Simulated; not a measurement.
# ThPd2Ge2 (ThCr2Si2 type): an atom of Pd hops into a vacancy, part 2 of 2

Aim: the barrier for Pd7 to jump 3.07 Å into the empty Pd site beside it, in a 1×1×2 supercell of ThPd2Ge2 (ThCr2Si2 type) with one Pd atom removed. Both ends are relaxed, then joined by a climbing-image band.

DFT PBE, scalar-relativistic, plane waves, PAW. The steps go on from the part before.

## Step 7: Nudged elastic band

crystal.atoms is the relaxed first end and neb.final_atoms the relaxed second end.

input.yaml reads:

```yaml
crystal:
  lattice:
    - [-2.1736103166, 2.1736103166, 5.0921785078]
    - [2.1736103166, -2.1736103166, 5.0921785078]
    - [4.3472206332, 4.3472206332, -10.1843570156]
  atoms:
    - { symbol: Th, position: [0.0037866418, 0.0037866418, 0.0037866418] }
    - { symbol: Pd, position: [0.75, 0.25, 0.25] }
    - { symbol: Pd, position: [0.25, 0.75, 0.25] }
    - { symbol: Ge, position: [0.3472736169, 0.3754523686, -0.0140638833] }
    - { symbol: Ge, position: [0.6245986165, 0.5964198648, -0.0140638833] }
    - { symbol: Th, position: [-0.0037866418, -0.0037866418, 0.4962133582] }
    - { symbol: Pd, position: [0.25, 0.75, 0.75] }
    - { symbol: Ge, position: [0.4035801352, 0.3754013835, 0.5140638833] }
    - { symbol: Ge, position: [0.6245476314, 0.6527263831, 0.5140638833] }
basis:
  ecutwfc: 420
  ecutrho_ratio: 4
kpoints:
  mp_grid: { grid: [4, 4, 4] }
hamiltonian:
  xc: pbe
scf:
  occupations: { method: gaussian, width: 0.05 }
output:
  forces: true
  stress: false
  eigenvalues: true
neb:
  images: 5
  climbing: immediate
  f_tol: 0.08
  max_iterations: 30
  order_check: false
  final_atoms:
    - { symbol: Th, position: [0.00378665, 0.00378665, 0.00378665] }
    - { symbol: Pd, position: [0.75, 0.25, 0.25] }
    - { symbol: Pd, position: [0.25, 0.75, 0.25] }
    - { symbol: Ge, position: [0.37545236, 0.34727361, -0.01406389] }
    - { symbol: Ge, position: [0.59641986, 0.62459861, -0.01406389] }
    - { symbol: Th, position: [-0.00378665, -0.00378665, 0.49621335] }
    - { symbol: Pd, position: [-0.25, 1.25, 0.75] }
    - { symbol: Ge, position: [0.37540139, 0.40358014, 0.51406389] }
    - { symbol: Ge, position: [0.65272639, 0.62454764, 0.51406389] }
```

The run is started by

```console
dft run input.yaml --threads 8 --pin off --max-ram 12288MiB --backend cpu --events-out ev --progress --plain --runs-dir out
```

Log, cut to the lines that bear on the results:

```text
Warning: neb: disabling space-group detection — the band's intermediate images generally break the endpoint symmetry, so no spatial operation reduces the k-mesh or symmetrises the density, except that a semilocal band can use its path's symmetry ahead of convergence; time reversal is [...]
Warning: RAYON_NUM_THREADS=8 ignored (pool sized by the plan → 8); use --threads N
[...]
Pseudopotentials: kind: paw
Pseudopotential: Th, paw, valence charge 12, recommended cutoff 420 eV (normal), Th.paw
Pseudopotential: Pd, paw, valence charge 18, recommended cutoff 420 eV (normal), Pd.paw
Pseudopotential: Ge, paw, valence charge 14, recommended cutoff 420 eV (normal), Ge.paw
Functional definition: PBE
[...]
parallel-image band execution: 2 concurrent image workers
NEB image 0
Crystal: 9 atoms, lattice volume = 192.467 Å³
Basis set: ecut = 420 eV, 3755 PW (Γ), exchange–correlation on 80×80×160 points (8 copies of the dense FFT grid, shifted against one another)
Bands: 81, of which v1, the nominal top of the filled ones, is band 67 counted from 1 (66 counted from 0)
Symmetry: 1 space group operations
k-points: 36 of 64 (time reversal used)
[...]
SCF iter   1: F=—  HF=-64572.468239 eV  |F-HF|=—  |Δ(HF+E_count)|=         —  Δρ=3.79e-3  dr2=2.89e-2  ethr=1.77e-3  ⟨swp⟩=5.4  Hψ=9934  notcnv=0  defer=15
[...]
NEB image 6
[...]
NEB end point (image 0): max|allowed force component| = 3.130e-3 eV/Å (the criterion of neb.relax_end_points is 1.600e-2)
NEB end point (image 6): max|allowed force component| = 3.130e-3 eV/Å (the criterion of neb.relax_end_points is 1.600e-2)
NEB image 1
[...]
NEB image 2
[...]
NEB image 3
[...]
NEB image 4
[...]
NEB image 5
[...]
NEB iter   1: max|band force component| = 8.783e0 eV/Å  barrier→ = 6.3136 eV  barrier← = 6.3136 eV  CI = image 3  Δτ_max = 0.2000 Å  (53 SCF iters)
NEB image 1
[...]
SCF iter   6: F=—  HF=-64572.034864 eV  |F-HF|=—  |Δ(HF+E_count)|=   4.59e-5  Δρ=1.49e-4  dr2=7.57e-5  ethr=2.53e-7  ⟨swp⟩=2.0  Hψ=3691  notcnv=0  defer=16
```

## Step 8: The output, continued: hop of Pd into the vacancy

Output, continued, cut to the lines that bear on the results:

```text
SCF iter   7: F=—  HF=-64572.034913 eV  |F-HF|=—  |Δ(HF+E_count)|=   4.85e-5  Δρ=3.67e-5  dr2=3.57e-6  ethr=5.65e-8  ⟨swp⟩=2.0  Hψ=3696  notcnv=0  defer=16
[...]
NEB image 2
[...]
NEB image 3
[...]
NEB image 4
[...]
NEB image 5
[...]
NEB iter   2: max|band force component| = 3.227e0 eV/Å  barrier→ = 2.7506 eV  barrier← = 2.7506 eV  CI = image 3  Δτ_max = 0.1320 Å  (46 SCF iters)
NEB image 1
[...]
NEB image 2
[...]
NEB image 3
[...]
NEB image 4
[...]
NEB image 5
[...]
SCF iter   5: F=—  HF=-64572.173587 eV  |F-HF|=—  |Δ(HF+E_count)|=   1.56e-5  Δρ=5.95e-5  dr2=5.75e-6  ethr=1.26e-7  ⟨swp⟩=2.0  Hψ=5172  notcnv=0  defer=16
```

## Step 9: The log goes on: hop of Pd into the vacancy

Output, continued, cut to the lines that bear on the results:

```text
SCF iter   6: F=—  HF=-64572.173589 eV  |F-HF|=—  |Δ(HF+E_count)|=   1.78e-6  Δρ=1.81e-5  dr2=7.30e-7  ethr=4.29e-9  ⟨swp⟩=2.0  Hψ=5174  notcnv=0  defer=16
[...]
NEB iter   3: max|band force component| = 1.329e0 eV/Å  barrier→ = 1.8232 eV  barrier← = 1.8232 eV  CI = image 3  Δτ_max = 0.1020 Å  (44 SCF iters)
[...]
NEB iter   5: max|band force component| = 1.325e-1 eV/Å  barrier→ = 1.4960 eV  barrier← = 1.4960 eV  CI = image 3  Δτ_max = 0.0233 Å  (43 SCF iters)
[...]
NEB iter   6: max|band force component| = 3.424e-2 eV/Å  barrier→ = 1.4912 eV  barrier← = 1.4912 eV  CI = image 3  Δτ_max = 0.0000 Å  (40 SCF iters)
SCF converged after 8 iterations
Free energy (F): -64570.978821 eV
[...]
E sigma→0 (E₀):  -64570.976300 eV
Entropy (-TS):   -0.005044 eV (-0.560 meV/atom)
Fermi energy:    14.019760 eV
[...]
--- Forces (eV/Å), atoms counted from 1 ---
[...]
  climbing-image geometry (image 3):
  cell:  # Å, volume = 192.4673 Å³
    - [-2.1736103166, 2.1736103166, 5.0921785078]
    - [2.1736103166, -2.1736103166, 5.0921785078]
    - [4.3472206332, 4.3472206332, -10.1843570156]
  atoms:
    - { symbol: Th, position: [-0.025121111372105164, -0.025121108188120946, -0.007056071246694438] }
    - { symbol: Pd, position: [0.7498518781674722, 0.250148105304622, 0.24999999501339645] }
    - { symbol: Pd, position: [0.2501481167628837, 0.7498518880872683, 0.24999999997166236] }
    - { symbol: Ge, position: [0.4541268852987798, 0.45412688179600746, 0.04413572243466111] }
    - { symbol: Ge, position: [0.6168427575144241, 0.6168427510612488, -0.034230421651477896] }
    - { symbol: Th, position: [0.025121111673972185, 0.025121109662999686, 0.507056071476689] }
    - { symbol: Pd, position: [6.572328348219969e-9, 1.0000000034625887, 0.7500000088356789] }
    - { symbol: Ge, position: [0.3831572363329233, 0.38315724668492024, 0.5342304162567324] }
    - { symbol: Ge, position: [0.5458731190493218, 0.545873122128466, 0.4558642789093522] }
```

Run time: 6.2 min. Hardware: 8 threads of Intel Xeon Platinum 8259CL at 2.50GHz (Skylake/Cascade Lake), shared host; peak memory 2.6 GiB.

## Step 10: The band, image by image

The 5 inner images lie between the fixed ends 0 and 6. Energy is taken from image 0, and the path length is the program's own coordinate along the band.

```tsv
image	path (Å)	energy (eV)	Pd7 x y z (Å)	band force (eV/Å)
0	0.000	0.0000	4.35 2.17 -2.55	-
1	0.597	0.2818	4.63 1.89 -2.55	0.007
2	1.194	1.0428	5.01 1.51 -2.55	0.019
3*	1.790	1.4912	5.43 1.09 -2.55	0.034
4	2.387	1.0428	5.86 0.66 -2.55	0.019
5	2.984	0.2818	6.24 0.28 -2.55	0.007
6	3.581	0.0000	6.52 0.00 -2.55	-
```

The star marks the climbing image.

image, energy (eV) and a bar:
```
        0      0.000 
        1      0.282 ######
        2      1.043 #####################
        3      1.491 ##############################
        4      1.043 #####################
        5      0.282 ######
        6      0.000
```

How the highest energy settled:

```tsv
iteration	highest image above image 0 (eV)	largest band force (eV/Å)
1	6.3136	8.783
2	2.7506	3.227
3	1.8232	1.329
4	1.5436	0.467
5	1.4960	0.132
6	1.4912	0.034
```

The band as a trajectory file:

```xyz
9
Lattice="-2.174 2.174 5.092 2.174 -2.174 5.092 4.347 4.347 -10.184" Properties=species:S:1:pos:R:3 pbc="T T T" image=0 dE=0.0000
Th    0.016    0.016    0.000
Pd    0.000    2.174    2.546
Pd    2.174    0.000    2.546
Ge    0.000   -0.122    3.823
Ge   -0.122    0.000    6.361
Th    2.157    2.157   -5.092
Pd    4.347    2.174   -2.546
Ge    2.173    2.296   -1.269
Ge    2.296    2.173    1.269
9
Lattice="-2.174 2.174 5.092 2.174 -2.174 5.092 4.347 4.347 -10.184" Properties=species:S:1:pos:R:3 pbc="T T T" image=1 dE=0.2818
Th    0.020   -0.030   -0.037
Pd   -0.015    2.189    2.546
Pd    2.183   -0.009    2.546
Ge    0.108    0.012    4.010
Ge   -0.169   -0.107    6.535
Th    2.203    2.153   -5.055
Pd    4.631    1.890   -2.546
Ge    2.281    2.342   -1.442
Ge    2.161    2.065    1.082
9
Lattice="-2.174 2.174 5.092 2.174 -2.174 5.092 4.347 4.347 -10.184" Properties=species:S:1:pos:R:3 pbc="T T T" image=2 dE=1.0428
Th   -0.004   -0.036   -0.128
Pd   -0.015    2.188    2.546
Pd    2.175   -0.001    2.546
Ge    0.176    0.133    4.128
Ge   -0.156   -0.158    6.612
Th    2.210    2.177   -4.964
Pd    5.007    1.513   -2.546
Ge    2.332    2.330   -1.520
Ge    2.041    1.998    0.964
9
Lattice="-2.174 2.174 5.092 2.174 -2.174 5.092 4.347 4.347 -10.184" Properties=species:S:1:pos:R:3 pbc="T T T" image=3 dE=1.4912
Th   -0.031   -0.031   -0.184
Pd    0.001    2.173    2.546
Pd    2.173    0.001    2.546
Ge    0.192    0.192    4.175
Ge   -0.149   -0.149    6.631
Th    2.204    2.204   -4.908
Pd    5.434    1.087   -2.546
Ge    2.322    2.322   -1.539
Ge    1.982    1.982    0.917
9
Lattice="-2.174 2.174 5.092 2.174 -2.174 5.092 4.347 4.347 -10.184" Properties=species:S:1:pos:R:3 pbc="T T T" image=4 dE=1.0428
Th   -0.036   -0.004   -0.128
Pd   -0.001    2.175    2.546
Pd    2.188   -0.015    2.546
Ge    0.133    0.176    4.128
Ge   -0.158   -0.156    6.612
Th    2.177    2.210   -4.964
Pd    5.861    0.660   -2.546
Ge    2.330    2.332   -1.520
Ge    1.998    2.041    0.964
9
Lattice="-2.174 2.174 5.092 2.174 -2.174 5.092 4.347 4.347 -10.184" Properties=species:S:1:pos:R:3 pbc="T T T" image=5 dE=0.2818
Th   -0.030    0.020   -0.037
Pd   -0.009    2.183    2.546
Pd    2.189   -0.015    2.546
Ge    0.012    0.108    4.010
Ge   -0.107   -0.169    6.535
Th    2.153    2.203   -5.055
Pd    6.237    0.284   -2.546
Ge    2.342    2.281   -1.442
Ge    2.065    2.161    1.082
9
Lattice="-2.174 2.174 5.092 2.174 -2.174 5.092 4.347 4.347 -10.184" Properties=species:S:1:pos:R:3 pbc="T T T" image=6 dE=0.0000
Th    0.016    0.016    0.000
Pd    0.000    2.174    2.546
Pd    2.174    0.000    2.546
Ge   -0.122    0.000    3.823
Ge    0.000   -0.122    6.361
Th    2.157    2.157   -5.092
Pd    6.521    0.000   -2.546
Ge    2.296    2.174   -1.269
Ge    2.174    2.296    1.269
```

## Step 11: Summary of results

What follows sums up all 2 parts.

```
                    quantity                                       value
 relaxation of the first end  0.13 eV gained, farthest move 0.13 Å (Ge4)
relaxation of the second end  0.13 eV gained, farthest move 0.13 Å (Ge8)
            barrier forwards                                     1.49 eV
           barrier backwards                                     1.49 eV
second end relative to first                                    0.000 eV
               highest image                       3 of 0 to 6, climbing
             band iterations                                           6
```

What this shows: The top lies 1.49 eV above the first end, or 58 kT at room temperature, which at an assumed attempt frequency of 10^13 s⁻¹ means a rate near 10^-12 s⁻¹. The ends differ by 1 meV at most. The input switches the test of curvatures off, so the top was not shown to be a first-order saddle. In 9 atoms the vacancy feels its images, and neither cell size nor mesh was tested. The volume was held, and the relaxed vacancy cell stands at -4.3 GPa. Spin–orbit coupling is left out, though the cell holds Th; in elements this heavy it can shift levels and gaps by tenths of an eV. The k-mesh is coarse, so small energy differences aren't converged.
